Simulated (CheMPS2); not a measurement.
# DMRG/STO-3G run of CH2GeN (SMILES N#[C][GeH2])

What is the energy change on altering one bond length of CH2GeN at DMRG/STO-3G? 

The calculation is run with CheMPS2 1.8.12.

2 further runs of the same task are left out: 2 set aside as unsound or not needed.

## Step 1: The system as given

CH2GeN: 5 atoms, total charge 0, spin state doublet. SMILES: `N#[C][GeH2]`. Geometry: relaxed at PBE0-D4/def2-TZVP.

Bond lengths: N1–C2 1.154 Å, C2–Ge3 1.912 Å, Ge3–H4 1.534 Å, Ge3–H5 1.534 Å. Angles: N1–C2–Ge3 175.5°, C2–Ge3–H4 108.2°, C2–Ge3–H5 108.2°, H4–Ge3–H5 114.7°.

## Step 2: The energy at DMRG/STO-3G

File prepare.py:

```python
from pyscf import ao2mo, cc, dft, gto, mcscf, mp, scf
from pyscf.tools import fcidump

geom = "mol.xyz"
mol = gto.M(
    atom=geom,
    basis="sto-3g",
    charge=0,
    spin=1,
    verbose=3,
)
print("nao = %d" % (mol.nao))
mf = scf.ROHF(mol)
mf.conv_tol = 1e-10
mf.max_cycle = 200
mf.kernel()
if not mf.converged:
    mf = mf.newton().run(mf.mo_coeff, mf.mo_occ)
print(f"reference energy = {mf.e_tot:.10f}")
ref = scf.UHF(mol).run(mf.make_rdm1(), conv_tol=1e-10)
pt = mp.MP2(ref, frozen=11).run()
mycc = cc.CCSD(ref, frozen=11)
mycc.max_cycle = 150
mycc.kernel()
print(f"E(MP2) = {pt.e_tot:.10f}")
if mycc.converged:
    print("CCSD total energy = %.10f" % (mycc.e_tot))
    print(f"E(CCSD(T)) = {mycc.e_tot + mycc.ccsd_t():.10f}")
ks = dft.UKS(mol, xc="camb3lyp").set(conv_tol=1e-9, verbose=3).run(mf.make_rdm1())
if ks.converged:
    print(f"E(CAM-B3LYP) = {ks.e_tot:.8f}")
ks = dft.UKS(mol, xc="b3lyp").set(conv_tol=1e-9, verbose=3).run(mf.make_rdm1())
if ks.converged:
    print(f"E(B3LYP) = {ks.e_tot:.8f}")
ks = dft.UKS(mol, xc="pbe0").set(conv_tol=1e-9, verbose=3).run(mf.make_rdm1())
if ks.converged:
    print("E(PBE0) = %.8f" % (ks.e_tot))
cas = mcscf.CASCI(mf, 19, 25)
h1, ecore = cas.get_h1eff()
fcidump.from_integrals("FCIDUMP", h1, cas.get_h2eff(), 19, 25, nuc=ecore, ms=1)
```

File chemps2.input:

```
FCIDUMP = FCIDUMP
GROUP = 0
MULTIPLICITY = 2
NELECTRONS = 25
IRREP = 0
EXCITATION = 0
SWEEP_STATES = 100, 150, 200, 200
SWEEP_ENERGY_CONV = 1e-04, 1e-04, 1e-04, 1e-06
SWEEP_MAX_SWEEPS = 2, 3, 4, 6
SWEEP_NOISE_PREFAC = 0.05, 0.05, 0.005, 0.0
SWEEP_DVDSON_RTOL = 1e-04, 1e-04, 1e-04, 1e-05
NOCC = 0
NACT = 19
NVIR = 0
MOLCAS_FIEDLER = TRUE
PRINT_CORR = TRUE
TMP_FOLDER = .
```

Command:

```
$ python prepare.py && chemps2 --file=chemps2.input
```

Log:

```text
$ python prepare.py
nao = 30
converged SCF energy = -2144.01758594936
reference energy = -2144.0175859494
converged SCF energy = -2144.0205923864  <S^2> = 0.89515338  2S+1 = 2.1402368
E(UMP2) = -2144.18223454959  E_corr = -0.16164216319329
E(SCS-UMP2) = -2144.18385696463  E_corr = -0.163264578232378
E(UCCSD) = -2144.214750136951  E_corr = -0.1941577505503469
E(MP2) = -2144.1822345496
CCSD total energy = -2144.2147501370
UCCSD(T) correction = -0.00201778610581296
E(CCSD(T)) = -2144.2167679231
converged SCF energy = -2145.835480742  <S^2> = 0.75349762  2S+1 = 2.0034946
E(CAM-B3LYP) = -2145.83548074
converged SCF energy = -2145.8314078526  <S^2> = 0.75274292  2S+1 = 2.002741
E(B3LYP) = -2145.83140785
converged SCF energy = -2145.53521770294  <S^2> = 0.75366244  2S+1 = 2.0036591
E(PBE0) = -2145.53521770

$ chemps2 --file=chemps2.input

Running chemps2 version 1.8.12 () with the following options:

   FCIDUMP            = FCIDUMP
   GROUP              = c1
   MULTIPLICITY       = 2
   NELECTRONS         = 25
   IRREP              = A
   EXCITATION         = 0
   SWEEP_STATES       = [ 100 ; 150 ; 200 ; 200 ]
   SWEEP_ENERGY_CONV  = [ 0.0001 ; 0.0001 ; 0.0001 ; 1e-06 ]
   SWEEP_MAX_SWEEPS   = [ 2 ; 3 ; 4 ; 6 ]
   SWEEP_NOISE_PREFAC = [ 0.05 ; 0.05 ; 0.005 ; 0 ]
   SWEEP_DVDSON_RTOL  = [ 0.0001 ; 0.0001 ; 0.0001 ; 1e-05 ]
   NOCC               = [ 0 ]
   NACT               = [ 19 ]
   NVIR               = [ 0 ]
   MOLCAS_2RDM        =
   MOLCAS_3RDM        =
   MOLCAS_F4RDM       =
   MOLCAS_FOCK        =
   MOLCAS_FIEDLER     = TRUE
   MOLCAS_MPS         = FALSE
   MOLCAS_STATE_AVG   = FALSE
   PRINT_CORR         = TRUE
   TMP_FOLDER         = .

CheMPS2::Hamiltonian : Reading FCIDUMP file FCIDUMP
CheMPS2::Hamiltonian : Finished reading FCIDUMP file FCIDUMP
   EdmistonRuedenberg::FiedlerGlobal : Cost function at start = 427.751245820282
   EdmistonRuedenberg::FiedlerGlobal : Cost function at end   = 213.075683027168
   EdmistonRuedenberg::FiedlerGlobal : Reordering = [ 5, 4, 3, 2, 6, 1, 8, 7, 12, 17, 15, 16, 9, 11, 13, 14, 10, 0, 18 ].

   CheMPS2: a spin-adapted implementation of DMRG for ab initio quantum chemistry

   Stats: nIt(DAVIDSON) = 26
Energy at sites (17, 18) is -2133.6891158532
   Stats: nIt(DAVIDSON) = 25
Energy at sites (16, 17) is -2135.54135154574
   Stats: nIt(DAVIDSON) = 27
Energy at sites (15, 16) is -2137.79983889088
   Stats: nIt(DAVIDSON) = 31
Energy at sites (14, 15) is -2139.96872389828
   Stats: nIt(DAVIDSON) = 142
Energy at sites (13, 14) is -2140.67496706224
   Stats: nIt(DAVIDSON) = 148
Energy at sites (12, 13) is -2141.40043141357
   Stats: nIt(DAVIDSON) = 37
Energy at sites (11, 12) is -2143.01915967739
   Stats: nIt(DAVIDSON) = 9
Energy at sites (10, 11) is -2143.0313740208
   Stats: nIt(DAVIDSON) = 14
Energy at sites (9, 10) is -2143.79556592319
   Stats: nIt(DAVIDSON) = 6
Energy at sites (8, 9) is -2144.0122336486
   Stats: nIt(DAVIDSON) = 4
Energy at sites (7, 8) is -2144.01456485597
   Stats: nIt(DAVIDSON) = 4
Energy at sites (6, 7) is -2144.01588259001
   Stats: nIt(DAVIDSON) = 4
Energy at sites (5, 6) is -2144.01669674527
   Stats: nIt(DAVIDSON) = 4
Energy at sites (4, 5) is -2144.01679252475
   Stats: nIt(DAVIDSON) = 4
Energy at sites (3, 4) is -2144.01681551425
   Stats: nIt(DAVIDSON) = 1
Energy at sites (2, 3) is -2144.01681551424
   Stats: nIt(DAVIDSON) = 1
Energy at sites (1, 2) is -2144.01681551424
******************************************************************
***  Information on left sweep 0 of instruction 0:
***     Elapsed wall time        = 50.603801 seconds
***     Minimum energy           = -2144.01681551425
***     Maximum discarded weight = 0
******************************************************************
   Stats: nIt(DAVIDSON) = 1
Energy at sites (0, 1) is -2144.01681551424
   Stats: nIt(DAVIDSON) = 1
Energy at sites (1, 2) is -2144.01681551424
   Stats: nIt(DAVIDSON) = 1
Energy at sites (2, 3) is -2144.01681551424
   Stats: nIt(DAVIDSON) = 1
Energy at sites (3, 4) is -2144.01681551424
   Stats: nIt(DAVIDSON) = 3
Energy at sites (4, 5) is -2144.01681978011
   Stats: nIt(DAVIDSON) = 4
Energy at sites (5, 6) is -2144.01725888676
   Stats: nIt(DAVIDSON) = 4
Energy at sites (6, 7) is -2144.01781807086
   Stats: nIt(DAVIDSON) = 5
Energy at sites (7, 8) is -2144.01867840001
   Stats: nIt(DAVIDSON) = 6
Energy at sites (8, 9) is -2144.03105896136
   Stats: nIt(DAVIDSON) = 8
Energy at sites (9, 10) is -2144.04482397002
   Stats: nIt(DAVIDSON) = 10
Energy at sites (10, 11) is -2144.06486208299
   Stats: nIt(DAVIDSON) = 11
Energy at sites (11, 12) is -2144.0960805577
   Stats: nIt(DAVIDSON) = 10
[... 12 lines left out ...]
***     Minimum energy           = -2144.19516520453
***     Maximum discarded weight = 0.000182553675733723
[... 6 lines left out ...]
***     Minimum energy           = -2144.20897747153
***     Maximum discarded weight = 0.000187684040193574
[... 5 lines left out ...]
***     Minimum energy           = -2144.21291805382
***     Maximum discarded weight = 0.000209832144750921
[... 7 lines left out ...]
***     Maximum discarded weight during the last sweep     = 0.000209832144750921
[... 5 lines left out ...]
***     Minimum energy           = -2144.21450254152
***     Maximum discarded weight = 6.08808183132722e-05
[... 5 lines left out ...]
***     Minimum energy           = -2144.21503346753
***     Maximum discarded weight = 0.000104549177491768
[... 6 lines left out ...]
***     Minimum energy           = -2144.21516340158
***     Maximum discarded weight = 0.000113428228634178
[... 5 lines left out ...]
***     Minimum energy           = -2144.21524331142
***     Maximum discarded weight = 0.000118007578808884
[... 6 lines left out ...]
***     Minimum energy           = -2144.21526927991
***     Maximum discarded weight = 0.000120420993891697
[... 5 lines left out ...]
***     Minimum energy           = -2144.21531760867
***     Maximum discarded weight = 0.000122943799808563
[... 7 lines left out ...]
***     Maximum discarded weight during the last sweep     = 0.000122943799808563
[... 5 lines left out ...]
***     Minimum energy           = -2144.21603768329
***     Maximum discarded weight = 6.39710095891543e-05
[... 5 lines left out ...]
***     Minimum energy           = -2144.21644122737
***     Maximum discarded weight = 0.000102873371475955
[... 6 lines left out ...]
***     Minimum energy           = -2144.21649764431
***     Maximum discarded weight = 0.000108406977943639
[... 5 lines left out ...]
***     Minimum energy           = -2144.2165988346
***     Maximum discarded weight = 0.000114921769107173
[... 7 lines left out ...]
***     Maximum discarded weight during the last sweep     = 0.000114921769107173
[... 5 lines left out ...]
***     Minimum energy           = -2144.21661574249
***     Maximum discarded weight = 0.000117272881506937
[... 5 lines left out ...]
***     Minimum energy           = -2144.21663311627
***     Maximum discarded weight = 0.000118802264356481
[... 6 lines left out ...]
***     Minimum energy           = -2144.21663911518
***     Maximum discarded weight = 0.000119639691258364
[... 5 lines left out ...]
***     Minimum energy           = -2144.21665461094
***     Maximum discarded weight = 0.000120299834312146
[... 6 lines left out ...]
***     Minimum energy           = -2144.21665475141
***     Maximum discarded weight = 0.000120289553728731
[... 5 lines left out ...]
***     Minimum energy           = -2144.21666165286
***     Maximum discarded weight = 0.000120885098066126
[... 6 lines left out ...]
***     Minimum energy           = -2144.21666156285
***     Maximum discarded weight = 0.000120850705613538
[... 5 lines left out ...]
***     Minimum energy           = -2144.21666456281
***     Maximum discarded weight = 0.000121151571928153
[... 6 lines left out ...]
***     Minimum energy           = -2144.21666449616
***     Maximum discarded weight = 0.000121129979224063
[... 5 lines left out ...]
***     Minimum energy           = -2144.21666563132
***     Maximum discarded weight = 0.000121250451602444
[... 7 lines left out ...]
***     Maximum discarded weight during the last sweep     = 0.000121250451602444
[... 21 lines left out ...]
   Columns 1 to 8

    0.008166   -0.000090   -0.000002   -0.000002   -0.000002   -0.000002   -0.000007   -0.000182
   -0.000090    0.010505   -0.000198   -0.000045   -0.000033   -0.000012   -0.000410   -0.002346
   -0.000002   -0.000198    0.003111   -0.000127   -0.000027   -0.000010   -0.000085   -0.000492
[... 15 lines of this table left out ...]
   -0.002633   -0.000400   -0.000002    0.000000   -0.000000    0.000000   -0.000025    0.000003

   Columns 9 to 16

   -0.000423   -0.000909   -0.002717   -0.002451   -0.000083    0.000774    0.000698   -0.000443
   -0.001347   -0.001510   -0.000951   -0.001014   -0.000521   -0.000388   -0.000217   -0.000583
   -0.001126   -0.000137   -0.000038   -0.000273   -0.000120    0.000036   -0.000256    0.000023
[... 15 lines of this table left out ...]
    0.000143   -0.005162    0.000530    0.000865   -0.000092   -0.001880   -0.001718   -0.000874

   Columns 17 to 19

    0.000182    0.000137   -0.002633
    0.000221    0.000342   -0.000400
   -0.000284    0.000217   -0.000002
[... 15 lines of this table left out ...]
   -0.000573   -0.000435    0.012319

--------------------------------------------------------
Spin-flip correlation function = < S_i^+ S_j^- > + < S_i^- S_j^+ >
Hamiltonian index order is used!

   Columns 1 to 8

    0.008166   -0.000090   -0.000002   -0.000002   -0.000002   -0.000002   -0.000007   -0.000182
   -0.000090    0.010505   -0.000198   -0.000045   -0.000033   -0.000012   -0.000410   -0.002346
   -0.000002   -0.000198    0.003111   -0.000127   -0.000027   -0.000010   -0.000085   -0.000492
[... 15 lines of this table left out ...]
   -0.002633   -0.000400   -0.000002    0.000000   -0.000000    0.000000   -0.000025    0.000003

   Columns 9 to 16

   -0.000423   -0.000909   -0.002717   -0.002451   -0.000083    0.000774    0.000698   -0.000443
   -0.001347   -0.001510   -0.000951   -0.001014   -0.000521   -0.000388   -0.000217   -0.000583
   -0.001126   -0.000137   -0.000038   -0.000273   -0.000120    0.000036   -0.000256    0.000023
[... 15 lines of this table left out ...]
    0.000143   -0.005162    0.000530    0.000865   -0.000092   -0.001880   -0.001718   -0.000874

   Columns 17 to 19

    0.000182    0.000137   -0.002633
    0.000221    0.000342   -0.000400
   -0.000284    0.000217   -0.000002
[... 15 lines of this table left out ...]
   -0.000573   -0.000435    0.012319

--------------------------------------------------------
Density correlation function = < n_i n_j > - < n_i > * < n_j >
Hamiltonian index order is used!

   Columns 1 to 8

    0.012496    0.000126   -0.000002    0.000001    0.000002    0.000002    0.000008    0.000231
    0.000126    0.017476    0.000302    0.000155    0.000054    0.000029    0.000391    0.002447
   -0.000002    0.000302    0.003795    0.000212    0.000030    0.000035    0.000089    0.000465
[... 15 lines of this table left out ...]
   -0.008448   -0.001147   -0.000015   -0.000009   -0.000007   -0.000005   -0.000085   -0.001055

   Columns 9 to 16

    0.000504    0.000907    0.003283    0.003018   -0.000095   -0.003971   -0.003554   -0.002704
    0.001447    0.001573    0.001225    0.001146   -0.000663   -0.003199   -0.003299   -0.012341
    0.001155    0.000140    0.000023    0.000279   -0.000197   -0.000631   -0.001173   -0.000559
[... 15 lines of this table left out ...]
   -0.001065   -0.008230   -0.006652   -0.005423   -0.000037    0.004870    0.004425    0.001313

   Columns 17 to 19

   -0.001033   -0.000774   -0.008448
   -0.003287   -0.002434   -0.001147
   -0.002333   -0.001614   -0.000015
[... 15 lines of this table left out ...]
    0.001318    0.001006    0.019248

--------------------------------------------------------
Singlet diradical correlation function = < d_i,up d_j,down > + < d_i,down d_j,up > - < d_i,up > * < d_j,down > - < d_i,down > * < d_j,up >
Hamiltonian index order is used!

   Columns 1 to 8

   -0.000033    0.000110    0.000000    0.000002    0.000002    0.000002    0.000008    0.000209
    0.000110   -0.000055    0.000250    0.000100    0.000044    0.000021    0.000405    0.002388
    0.000000    0.000250   -0.000005    0.000168    0.000028    0.000023    0.000088    0.000483
[... 15 lines of this table left out ...]
    0.003887    0.000547    0.000007    0.000004    0.000003    0.000002    0.000042    0.000374

   Columns 9 to 16

    0.000456    0.000908    0.002887    0.002614   -0.000052    0.000980    0.000904    0.001213
    0.001392    0.001527    0.001071    0.001078   -0.000610    0.000980    0.001152    0.002365
    0.001131    0.000138    0.000035    0.000272   -0.000166    0.000250    0.000549    0.000216
[... 15 lines of this table left out ...]
    0.000390    0.005331    0.002181    0.001695   -0.000100    0.003025    0.002767    0.001087

   Columns 17 to 19

    0.000318    0.000243    0.003887
    0.000904    0.000780    0.000547
    0.000799    0.000525    0.000007
[... 15 lines of this table left out ...]
    0.000903    0.000696   -0.000076

--------------------------------------------------------
Two-orbital mutual information = 0.5 * ( s1(i) + s1(j) - s2(i,j) ) * ( 1 - delta(i,j) )
Hamiltonian index order is used!

   Columns 1 to 8

    0           0.000607    0.000001    0.000001    0.000001    0.000001    0.000079    0.000388
    0.000607    0           0.000882    0.000153    0.000164    0.000036    0.002879    0.005667
    0.000001    0.000882    0           0.000389    0.000382    0.000058    0.000953    0.001156
[... 15 lines of this table left out ...]
    0.015075    0.000848    0.000004    0.000001    0.000002    0.000001    0.000051    0.000737

   Columns 9 to 16

    0.000396    0.001755    0.004976    0.004197    0.000083    0.003473    0.002935    0.002716
    0.001986    0.002871    0.001306    0.001296    0.002012    0.002075    0.002205    0.015956
    0.002213    0.000205    0.000108    0.000236    0.000518    0.000346    0.000913    0.000476
[... 15 lines of this table left out ...]
    0.000489    0.013826    0.006175    0.004696    0.000119    0.004738    0.004320    0.002017

   Columns 17 to 19

    0.000549    0.000387    0.015075
    0.002528    0.002034    0.000848
    0.002518    0.001848    0.000004
[... 15 lines of this table left out ...]
    0.000870    0.000623    0

--------------------------------------------------------
```

Run time: 4.9 min. Hardware: 1 thread of Intel Xeon 6975P-C (Granite Rapids), shared host; peak memory 0.23 GiB.

(Part 1 of 2 ends here.)
